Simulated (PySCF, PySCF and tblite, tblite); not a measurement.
# C₂H₁₃B₂NSi₂: a path driven as rotation about a bond, and NMR exchange

How fast is rotation about a bond in C₂H₁₃B₂NSi₂ (`C[Si@@H](BN)BC[SiH3]`), and when do the exchanging lines merge?

Programs: PySCF 2.14.0 with density-fitted response routines of our own, and tblite 0.8.0. All values are computed, except where a source is named. Atoms count from 0 throughout.

### 1 The starting structure

20 atoms, charge 0, multiplicity 1; geometry from: force field or distance geometry start.

Bonds of the start (Å): B2–H11 1.18, B2–N3 1.51, B4–C5 1.59, B4–H14 1.18, C0–H7 1.11, C0–H8 1.11, C0–H9 1.10, C0–Si1 1.86, C5–H15 1.11, C5–H16 1.10, C5–Si6 1.87, N3–H12 1.04, N3–H13 1.06, Si1–B2 1.94, Si1–B4 1.95, Si1–H10 1.46, Si6–H17 1.48, Si6–H18 1.47, Si6–H19 1.47.

### 2 GFN2-xTB relaxation, start minimum

Job settings and geometry (Å):

```
{"job": {"xc": "GFN2-xTB", "basis": "xTB", "kind": "relax"}, "charge": 0, "multiplicity": 1}
C     -1.847600    -0.409100    -1.410100
Si    -0.851900     0.737400    -0.337700
B     -1.961800     1.458800     1.082700
N     -2.672100     0.547900     2.057600
B      0.621700    -0.260900     0.470300
C      1.705400    -0.963600    -0.458500
Si     3.391900    -0.223600    -0.114800
H     -2.242100    -1.241000    -0.794800
H     -2.698300     0.154500    -1.849500
H     -1.220600    -0.808700    -2.217200
H     -0.310300     1.829200    -1.144400
H     -2.116700     2.628200     1.167200
H     -3.270400    -0.113400     1.520100
H     -1.929000    -0.032900     2.530900
H      0.701700    -0.328800     1.641000
H      1.728300    -2.048300    -0.221500
H      1.464800    -0.811600    -1.524400
H      3.736800    -0.436800     1.303400
H      3.365600     1.216400    -0.402800
H      4.399500    -0.883000    -0.954700
```

On the command line:

```bash
> OMP_NUM_THREADS=1 python ens_run.py task.json out
```

The driver reads the study from task.json and runs its stages one after another.

Standard output:

```text
step      E/eV     max force
  0    -535.34914    1.425
  1    -535.49621    0.583
  2    -535.54910    0.475
  3    -535.57228    0.464
  4    -535.60758    0.435
  5    -535.62450    0.364
  6    -535.63866    0.279
  7    -535.64987    0.275
  8    -535.65904    0.214
  9    -535.66500    0.222
 10    -535.66884    0.155
 11    -535.67185    0.151
 12    -535.67523    0.157
 13    -535.67906    0.176
 14    -535.68288    0.180
 15    -535.68632    0.143
 16    -535.69018    0.221
 17    -535.69681    0.316
 18    -535.70951    0.388
 19    -535.72838    0.619
 20    -535.76074    0.702
 21    -535.83746    0.855
 22    -535.90563    0.855
 23    -535.97267    1.869
 24    -536.01813    2.450
 25    -536.21189    1.735
 26    -536.30897    1.725
 27    -536.44010    1.036
 28    -536.54535    1.027
 29    -536.58983    0.499
 30    -536.63552    0.869
 31    -536.68990    0.486
 32    -536.71704    0.287
 33    -536.72879    0.418
 34    -536.73696    0.193
 35    -536.74642    0.228
 36    -536.75149    0.214
 37    -536.75600    0.139
 38    -536.75913    0.147
 39    -536.76260    0.212
 40    -536.76714    0.257
 41    -536.77240    0.214
 42    -536.77734    0.176
 43    -536.78171    0.158
 44    -536.78605    0.251
 45    -536.79149    0.330
 46    -536.79732    0.275
 47    -536.80167    0.138
 48    -536.80445    0.130
 49    -536.80652    0.162
 50    -536.80844    0.158
 51    -536.81044    0.112
 52    -536.81259    0.130
 53    -536.81522    0.174
 54    -536.81824    0.186
 55    -536.82069    0.100
 56    -536.82218    0.093
 57    -536.82346    0.098
 58    -536.82483    0.147
 59    -536.82636    0.139
 60    -536.82770    0.124
 61    -536.82879    0.086
 62    -536.82999    0.095
 63    -536.83162    0.129
 64    -536.83351    0.121
 65    -536.83519    0.125
 66    -536.83639    0.078
 67    -536.83738    0.068
 68    -536.83855    0.101
 69    -536.84017    0.120
 70    -536.84200    0.133
 71    -536.84377    0.105
 72    -536.84510    0.081
 73    -536.84596    0.063
 74    -536.84647    0.057
 75    -536.84696    0.064
 76    -536.84745    0.057
 77    -536.84793    0.048
 78    -536.84833    0.041
 79    -536.84871    0.067
 80    -536.84917    0.084
 81    -536.84974    0.075
 82    -536.85032    0.049
 83    -536.85078    0.037
 84    -536.85110    0.047
 85    -536.85136    0.047
 86    -536.85160    0.039
 87    -536.85182    0.026
 88    -536.85202    0.034
 89    -536.85221    0.039
 90    -536.85244    0.063
 91    -536.85271    0.068
 92    -536.85300    0.046
 93    -536.85328    0.040
 94    -536.85357    0.045
 95    -536.85387    0.066
 96    -536.85421    0.070
 97    -536.85455    0.050
 98    -536.85488    0.044
 99    -536.85517    0.045
100    -536.85545    0.042
101    -536.85570    0.036
102    -536.85594    0.033
103    -536.85618    0.030
104    -536.85644    0.037
105    -536.85675    0.049
106    -536.85713    0.051
107    -536.85752    0.041
108    -536.85784    0.040
109    -536.85812    0.042
110    -536.85845    0.051
111    -536.85888    0.063
112    -536.85936    0.052
113    -536.85977    0.054
114    -536.86002    0.043
115    -536.86021    0.044
116    -536.86044    0.045
117    -536.86067    0.035
118    -536.86086    0.031
119    -536.86103    0.033
120    -536.86119    0.030
121    -536.86138    0.039
122    -536.86162    0.039
123    -536.86192    0.058
124    -536.86228    0.067
125    -536.86269    0.057
126    -536.86310    0.065
127    -536.86356    0.067
128    -536.86401    0.057
129    -536.86462    0.058
130    -536.86530    0.070
131    -536.86613    0.075
132    -536.86672    0.060
133    -536.86741    0.059
134    -536.86798    0.060
135    -536.86898    0.069
136    -536.86980    0.101
137    -536.87062    0.115
138    -536.87128    0.071
139    -536.87185    0.057
140    -536.87247    0.055
141    -536.87320    0.059
142    -536.87376    0.067
143    -536.87433    0.077
144    -536.87488    0.066
145    -536.87536    0.046
146    -536.87571    0.108
147    -536.87611    0.055
148    -536.87652    0.044
149    -536.87691    0.041
150    -536.87715    0.039
151    -536.87739    0.035
152    -536.87771    0.052
153    -536.87820    0.068
154    -536.87892    0.107
155    -536.87944    0.154
156    -536.88083    0.083
157    -536.88223    0.063
158    -536.88326    0.068
159    -536.88407    0.088
160    -536.88474    0.147
161    -536.88581    0.097
162    -536.88642    0.121
163    -536.88775    0.118
164    -536.88877    0.102
165    -536.89063    0.069
166    -536.89093    0.142
167    -536.89217    0.072
168    -536.89275    0.050
169    -536.89335    0.052
170    -536.89368    0.049
171    -536.89397    0.052
172    -536.89418    0.041
173    -536.89446    0.039
174    -536.89485    0.051
175    -536.89503    0.038
176    -536.89522    0.027
177    -536.89538    0.028
178    -536.89560    0.029
179    -536.89589    0.035
180    -536.89624    0.038
181    -536.89659    0.039
182    -536.89693    0.054
183    -536.89732    0.066
184    -536.89782    0.072
185    -536.89843    0.068
186    -536.89909    0.073
187    -536.89972    0.071
188    -536.90034    0.061
189    -536.90096    0.052
190    -536.90153    0.049
191    -536.90193    0.050
192    -536.90220    0.035
193    -536.90243    0.032
194    -536.90273    0.042
195    -536.90305    0.042
196    -536.90345    0.049
197    -536.90388    0.049
198    -536.90433    0.041
199    -536.90472    0.038
200    -536.90501    0.040
201    -536.90527    0.037
202    -536.90557    0.035
203    -536.90593    0.042
204    -536.90628    0.044
205    -536.90656    0.030
206    -536.90676    0.030
207    -536.90691    0.023
208    -536.90703    0.025
209    -536.90714    0.024
210    -536.90727    0.030
211    -536.90739    0.037
212    -536.90753    0.033
213    -536.90766    0.028
214    -536.90778    0.029
215    -536.90791    0.034
216    -536.90809    0.041
217    -536.90829    0.039
218    -536.90851    0.036
219    -536.90874    0.035
220    -536.90907    0.048
221    -536.90958    0.062
222    -536.91036    0.071
223    -536.91130    0.072
224    -536.91219    0.058
225    -536.91289    0.063
226    -536.91335    0.076
227    -536.91403    0.071
228    -536.91476    0.052
229    -536.91540    0.046
230    -536.91571    0.083
231    -536.91625    0.062
232    -536.91665    0.045
233    -536.91729    0.047
234    -536.91764    0.050
235    -536.91819    0.043
236    -536.91863    0.051
237    -536.91910    0.058
238    -536.91963    0.073
239    -536.92031    0.074
240    -536.92128    0.072
241    -536.92219    0.064
242    -536.92286    0.055
243    -536.92347    0.050
244    -536.92390    0.054
245    -536.92432    0.075
246    -536.92486    0.061
247    -536.92553    0.051
248    -536.92577    0.035
249    -536.92606    0.054
250    -536.92642    0.044
251    -536.92673    0.048
252    -536.92699    0.030
253    -536.92720    0.044
254    -536.92747    0.049
255    -536.92784    0.058
256    -536.92830    0.060
257    -536.92878    0.048
258    -536.92930    0.071
259    -536.92987    0.073
260    -536.93039    0.058
261    -536.93098    0.058
262    -536.93144    0.051
263    -536.93191    0.072
264    -536.93227    0.063
265    -536.93263    0.043
266    -536.93289    0.053
267    -536.93316    0.051
268    -536.93361    0.066
269    -536.93408    0.065
270    -536.93451    0.047
271    -536.93486    0.034
272    -536.93519    0.037
273    -536.93555    0.053
274    -536.93586    0.044
275    -536.93603    0.042
276    -536.93617    0.026
277    -536.93624    0.020
278    -536.93630    0.021
279    -536.93635    0.022
280    -536.93641    0.026
281    -536.93645    0.019
282    -536.93649    0.016
283    -536.93652    0.015
284    -536.93655    0.014
285    -536.93659    0.017
286    -536.93663    0.017
287    -536.93668    0.015
288    -536.93673    0.014
289    -536.93677    0.012
290    -536.93680    0.013
291    -536.93684    0.013
292    -536.93688    0.016
293    -536.93692    0.019
294    -536.93696    0.013
295    -536.93699    0.010
296    -536.93701    0.013
297    -536.93704    0.016
298    -536.93707    0.015
299    -536.93709    0.010
300    -536.93711    0.009
301    -536.93711    0.008
302    -536.93712    0.009
303    -536.93713    0.007
304    -536.93714    0.006
305    -536.93714    0.005
306    -536.93715    0.006
307    -536.93715    0.005
308    -536.93716    0.006
309    -536.93716    0.006
310    -536.93716    0.005
311    -536.93717    0.005
312    -536.93717    0.005
313    -536.93717    0.007
314    -536.93717    0.007
315    -536.93718    0.007
316    -536.93718    0.007
317    -536.93719    0.006
318    -536.93719    0.006
319    -536.93720    0.007
320    -536.93720    0.009
321    -536.93721    0.010
322    -536.93722    0.009
323    -536.93723    0.007
324    -536.93723    0.007
325    -536.93724    0.006
326    -536.93724    0.008
327    -536.93725    0.007
328    -536.93725    0.004
329    -536.93726    0.004
330    -536.93726    0.005
331    -536.93726    0.008
332    -536.93727    0.009
333    -536.93728    0.008
334    -536.93728    0.005
335    -536.93729    0.005
336    -536.93729    0.005
337    -536.93730    0.007
338    -536.93731    0.008
339    -536.93731    0.008
340    -536.93732    0.006
341    -536.93733    0.004
342    -536.93733    0.005
343    -536.93733    0.006
344    -536.93734    0.006
345    -536.93735    0.005
346    -536.93735    0.004
347    -536.93735    0.004
348    -536.93736    0.004
349    -536.93736    0.005
350    -536.93737    0.005
351    -536.93737    0.005
352    -536.93737    0.006
353    -536.93738    0.005
354    -536.93738    0.006
355    -536.93738    0.006
356    -536.93739    0.004
357    -536.93739    0.004
358    -536.93739    0.005
359    -536.93740    0.006
360    -536.93741    0.007
361    -536.93741    0.006
362    -536.93741    0.006
363    -536.93742    0.005
364    -536.93742    0.005
365    -536.93743    0.006
366    -536.93743    0.005
367    -536.93743    0.004
368    -536.93744    0.006
369    -536.93744    0.007
370    -536.93744    0.006
371    -536.93745    0.003
```

Run time: 1.8 s. Hardware: 1 thread of AMD EPYC 9R45, shared host.

The energy fell by 1.588 eV, and the atoms moved 1.24 Å (root mean square).

### 3 Relaxed scan, rotation

Job settings and geometry (Å):

```
{"job": {"xc": "GFN2-xTB", "basis": "xTB", "coordinate": [["t", [1, 2, 3, 12], 0.25], ["t", [1, 2, 3, 13], 0.25], ["t", [11, 2, 3, 12], 0.25], ["t", [11, 2, 3, 13], 0.25]], "kind": "drive"}, "charge": 0, "multiplicity": 1}
C     -2.424475    -0.805299    -1.039575
Si    -0.798692     0.169395    -0.687840
B     -1.103776     1.394445     0.832585
N     -2.206238     1.233271     1.646995
B      0.674054    -1.089237    -0.352673
C      2.125893    -0.794825    -0.818851
Si     3.028192     0.146364     0.581386
H     -2.665344    -1.469259    -0.212789
H     -3.271699    -0.141450    -1.188144
H     -2.336693    -1.421624    -1.928890
H     -0.606799     0.934137    -1.957743
H     -0.364860     2.264955     1.124778
H     -2.912115     0.531991     1.488473
H     -2.415252     1.806916     2.449247
H      0.514538    -2.057674     0.300657
H      2.720134    -1.691081    -1.006433
H      2.194059    -0.163923    -1.705755
H      3.082274    -0.661895     1.804394
H      2.357664     1.414992     0.870908
H      4.403986     0.410479     0.142125
```

Standard output:

```text
point  coordinate     E/eV
  0    102.900     -536.88448
  1    117.100     -536.73399
  2    131.400     -536.49457
  3    146.300     -536.19479
  4    162.200     -535.92124
  5    178.800     -535.80698
  6    195.500     -535.90724
  7    211.500     -536.17987
  8    226.400     -536.48799
  9    240.700     -536.72917
 10    254.900     -536.88365
 11    268.900     -536.93404
```

Wall time 2 s (1 thread of AMD EPYC 9R45, shared host).

The highest point is number 5, 24.8 kcal/mol above the first.

### 4 Nudged elastic band, leg 1

The job, as its differences from that of step 3:

```diff
@@ -1,2 +1,2 @@
-{"job": {"xc": "GFN2-xTB", "basis": "xTB", "coordinate": [["t", [1, 2, 3, 12], 0.25], ["t", [1, 2, 3, 13], 0.25], ["t", [11, 2, 3, 12], 0.25], ["t", [11, 2, 3, 13], 0.25]], "kind": "drive"}, "charge": 0, "multiplicity": 1}
+{"job": {"xc": "GFN2-xTB", "basis": "xTB", "kind": "neb"}, "charge": 0, "multiplicity": 1}
 C     -2.424475    -0.805299    -1.039575
```

Standard output:

```text
image   E - E0 / eV
  0       0.0000
  1       0.1687
  2       0.7962
  3       1.1304
  4       0.5198
  5       0.0504
  6       0.0003
```

Wall time 1.6 s (1 thread of AMD EPYC 9R45, shared host); peak memory 0.2 GiB.

The highest point is number 3, 26.1 kcal/mol above the first.

### 5 Saddle search, leg 1

Job settings and geometry (Å):

```
{"job": {"xc": "GFN2-xTB", "basis": "xTB", "kind": "saddle"}, "charge": 0, "multiplicity": 1}
C     -2.440734    -0.739002    -1.013142
Si    -0.791358     0.186471    -0.649369
B     -1.041386     1.365532     0.934704
N     -2.245502     1.359093     1.765035
B      0.676578    -1.085286    -0.379191
C      2.118997    -0.778570    -0.861972
Si     3.055932     0.121877     0.545717
H     -2.685556    -1.425506    -0.206057
H     -3.278400    -0.056065    -1.128039
H     -2.376976    -1.326242    -1.924073
H     -0.607782     1.025335    -1.868257
H     -0.195276     2.109821     1.284528
H     -2.455471     0.441164     2.142858
H     -3.071606     1.617562     1.237547
H      0.518504    -2.075812     0.239035
H      2.704910    -1.671744    -1.085418
H      2.174494    -0.123380    -1.732030
H      3.092238    -0.703369     1.756774
H      2.415740     1.403217     0.846254
H      4.432654     0.354903     0.095097
```

Standard output:

```text
step      E/eV     max force
  0    -535.80700   0.0533
  1    -535.80919   0.0964
  2    -535.80778   0.0299
  3    -535.80936   0.0357
  4    -535.81067   0.0506
  5    -535.81180   0.0832
  6    -535.81311   0.0502
  7    -535.81432   0.0797
  8    -535.81564   0.0389
  9    -535.81608   0.1601
 10    -535.81620   0.0261
 11    -535.81697   0.0207
 12    -535.81759   0.0679
 13    -535.81732   0.0159
 14    -535.81774   0.0236
 15    -535.81813   0.0245
 16    -535.81848   0.0191
 17    -535.81887   0.0364
 18    -535.81928   0.0199
 19    -535.81962   0.0606
 20    -535.81950   0.0084
 21    -535.81975   0.0143
 22    -535.82000   0.0064
 23    -535.82031   0.0163
 24    -535.82063   0.0107
 25    -535.82082   0.0751
 26    -535.82083   0.0051
 27    -535.82107   0.0091
 28    -535.82130   0.0081
 29    -535.82158   0.0182
 30    -535.82179   0.0191
 31    -535.82198   0.0132
 32    -535.82201   0.0117
 33    -535.82203   0.0061
 34    -535.82203   0.0000
lowest wavenumbers (cm-1): -691.9 22.5 32.7 88.5 94.5 112.9
```

Wall time 7.5 s (1 thread of AMD EPYC 9R45, shared host); peak memory 0.2 GiB.

Point group C1; 1 imaginary mode, 692i cm⁻¹, carried by H12, H13, H11. It was not shown to link both ends.

### 6 Saddle search, leg 1

Job settings and geometry (Å):

```
{"job": {"xc": "GFN2-xTB", "basis": "xTB", "kind": "saddle"}, "charge": 0, "multiplicity": 1}
C     -2.444812    -0.722642    -1.005304
Si    -0.787433     0.196019    -0.649349
B     -1.040694     1.374548     0.932592
N     -2.248962     1.340186     1.756462
B      0.674975    -1.082149    -0.369559
C      2.113303    -0.776464    -0.863620
Si     3.058853     0.114305     0.544492
H     -2.696476    -1.405960    -0.196777
H     -3.278157    -0.034132    -1.122074
H     -2.385667    -1.313613    -1.914334
H     -0.593894     1.033172    -1.868739
H     -0.206062     2.127002     1.289493
H     -2.427263     0.409741     2.119685
H     -3.076277     1.568352     1.215560
H      0.523493    -2.068208     0.258490
H      2.695586    -1.669532    -1.095567
H      2.165308    -0.114870    -1.729060
H      3.088280    -0.710846     1.755789
H      2.428621     1.399984     0.849489
H      4.437279     0.335107     0.092333
```

Standard output:

```text
step      E/eV     max force
  0    -535.80698   0.0340
  1    -535.81021   0.0846
  2    -535.80851   0.0209
  3    -535.81020   0.0279
  4    -535.81152   0.0383
  5    -535.81218   0.1141
  6    -535.81193   0.0255
  7    -535.81247   0.0239
  8    -535.81326   0.0335
  9    -535.81401   0.0330
 10    -535.81472   0.0314
 11    -535.81561   0.0330
 12    -535.81639   0.0484
 13    -535.81715   0.0378
 14    -535.81781   0.0883
 15    -535.81757   0.0120
 16    -535.81809   0.0199
 17    -535.81853   0.0318
 18    -535.81895   0.0255
 19    -535.81939   0.0459
 20    -535.81979   0.0298
 21    -535.82027   0.0532
 22    -535.82072   0.0234
 23    -535.82075   0.1124
 24    -535.82094   0.0303
 25    -535.82108   0.0475
 26    -535.82135   0.0041
lowest wavenumbers (cm-1): -692.3 11.9 34.0 88.0 94.3 110.7
```

Run time: 6.8 s. Hardware: 1 thread of AMD EPYC 9R45, shared host; peak memory 0.2 GiB.

Point group C1; 1 imaginary mode, 692i cm⁻¹, carried by H12, H13, H11. It was not shown to link both ends.

### 7 Saddle search, other pyramid

Job settings and geometry (Å):

```
{"job": {"xc": "GFN2-xTB", "basis": "xTB", "kind": "saddle"}, "charge": 0, "multiplicity": 1}
C     -2.553872    -0.711406    -1.035575
Si    -0.860628     0.198473    -0.929392
B     -0.917533     1.528663     0.546572
N     -1.604809     1.269334     1.813541
B      0.595747    -1.069941    -0.568203
C      2.079645    -0.677438    -0.798932
Si     2.756124     0.049681     0.839604
H     -2.761212    -1.258388    -0.118928
H     -3.376640    -0.020507    -1.198377
H     -2.568541    -1.430331    -1.848838
H     -0.743638     0.859642    -2.256761
H     -0.362012     2.566095     0.475363
H     -2.311358     1.965397     2.022917
H     -0.966702     1.293819     2.601471
H      0.392405    -2.107099    -0.047530
H      2.726748    -1.522808    -1.038542
H      2.234220     0.081807    -1.566407
H      2.774962    -0.978875     1.885046
H      1.921675     1.168876     1.285433
H      4.128705     0.507844     0.604536
```

Standard output:

```text
step      E/eV     max force
  0    -535.81301   0.4335
  1    -535.83479   0.1626
  2    -535.83822   0.1740
  3    -535.83915   0.1596
  4    -535.83821   0.1894
  5    -535.84080   0.0761
  6    -535.84167   0.0333
  7    -535.84171   0.0065
  8    -535.84167   0.0293
  9    -535.84173   0.0014
lowest wavenumbers (cm-1): -674.7 35.2 39.3 87.3 101.5 105.4
```

Run time: 4 s. Hardware: 1 thread of AMD EPYC 9R45, shared host; peak memory 0.2 GiB.

Point group C1; 1 imaginary mode, 675i cm⁻¹, carried by H13, H12, H11. It was not shown to link both ends.

(Part 1 of 2 ends here.)
